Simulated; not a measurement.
# RbErS2: the cost of one run

Method: DFT without spin or U, then constrained RPA, scalar-relativistic, plane waves, PAW.

2 further runs of the same task are left out: 1 that didn't finish, 1 set aside as unsound or not needed.

## Step 1: The structure to begin with

The structure is monoclinic, space group C2/m (No. 12). Conventional cell: a = 7.013 Å, b = 4.017 Å, c = 7.914 Å, α = 90.00°, β = 106.86°, γ = 90.00°. Rb (site symmetry 2/m) has 6 S at 3.29 to 3.30 Å as nearest neighbours. Around Er (site symmetry 2/m) lie 6 S at 2.74 to 2.75 Å. S (site symmetry m) is surrounded by 3 Er at 2.74 to 2.75 Å and 3 Rb at 3.29 to 3.30 Å.

Cell or atoms stand a little off a more symmetric structure (R-3m at a tolerance of 0.3 Å), so results at this geometry aren't those of that ideal crystal.

As a file:

```cif
data_structure
_symmetry_space_group_name_H-M 'P 1'
_symmetry_Int_Tables_number 1
_cell_length_a 7.9141
_cell_length_b 7.9290
_cell_length_c 7.9290
_cell_angle_alpha 29.350
_cell_angle_beta 29.554
_cell_angle_gamma 29.554
_cell_volume 106.69
loop_
_atom_site_label
_atom_site_type_symbol
_atom_site_fract_x
_atom_site_fract_y
_atom_site_fract_z
_atom_site_occupancy
Rb1 Rb 0.50000 0.50000 0.50000 1
Er1 Er 0.00000 0.00000 0.00000 1
S1 S 0.27111 0.26835 0.26835 1
S2 S 0.72889 0.73165 0.73165 1
```

At PBE, an earlier run found 1.30 GPa for this cell of 26.673 Å³/atom (8×8×8 mesh), gap on the mesh 0.27 eV, moments in the atoms' spheres Er 2.81; S 0.06 μB.

The cell stays fixed from here on.

## Step 2: The state to be screened: PBE, no spin, no U

input.yaml

```yaml
crystal:
  lattice:
    - [2.0062074522, 1.1582844126, 7.5674616298]
    - [-2.0347327057, 1.1446907306, 7.5774808437]
    - [-0.0260351007, -2.3344755784, 7.5774808437]
  atoms:
    - { symbol: Rb, position: [0.5, 0.5, 0.5] }
    - { symbol: Er, position: [0.0, 0.0, 0.0] }
    - { symbol: S, position: [0.2711120521, 0.2683463276, 0.2683463276] }
    - { symbol: S, position: [0.7288879479, 0.7316536724, 0.7316536724] }
basis:
  ecutwfc: 420
  ecutrho_ratio: 4
kpoints:
  mp_grid: { grid: [4, 4, 4] }
hamiltonian:
  xc: pbe
scf:
  occupations: { method: gaussian, width: 0.05 }
  n_extra_bands: 21
output:
  forces: true
  stress: true
  eigenvalues: true
  populations: true
  hubbard: { sites: [{ species: Er, l: f }] }
  dos: { projected: true, de: 0.02 }
  write_density: true
  write_potential: true
  elf: true
  volumetric_format: npy
```

On the command line:

```bash
$ dft run input.yaml --threads 4 --pin off --max-ram 6144MiB --backend cpu --events-out ev --progress --plain --runs-dir out
```

What time and memory should one allow on 4 threads of Arm Neoverse V2, shared host?

About 3.1 s, with a peak of 0.48 GiB.
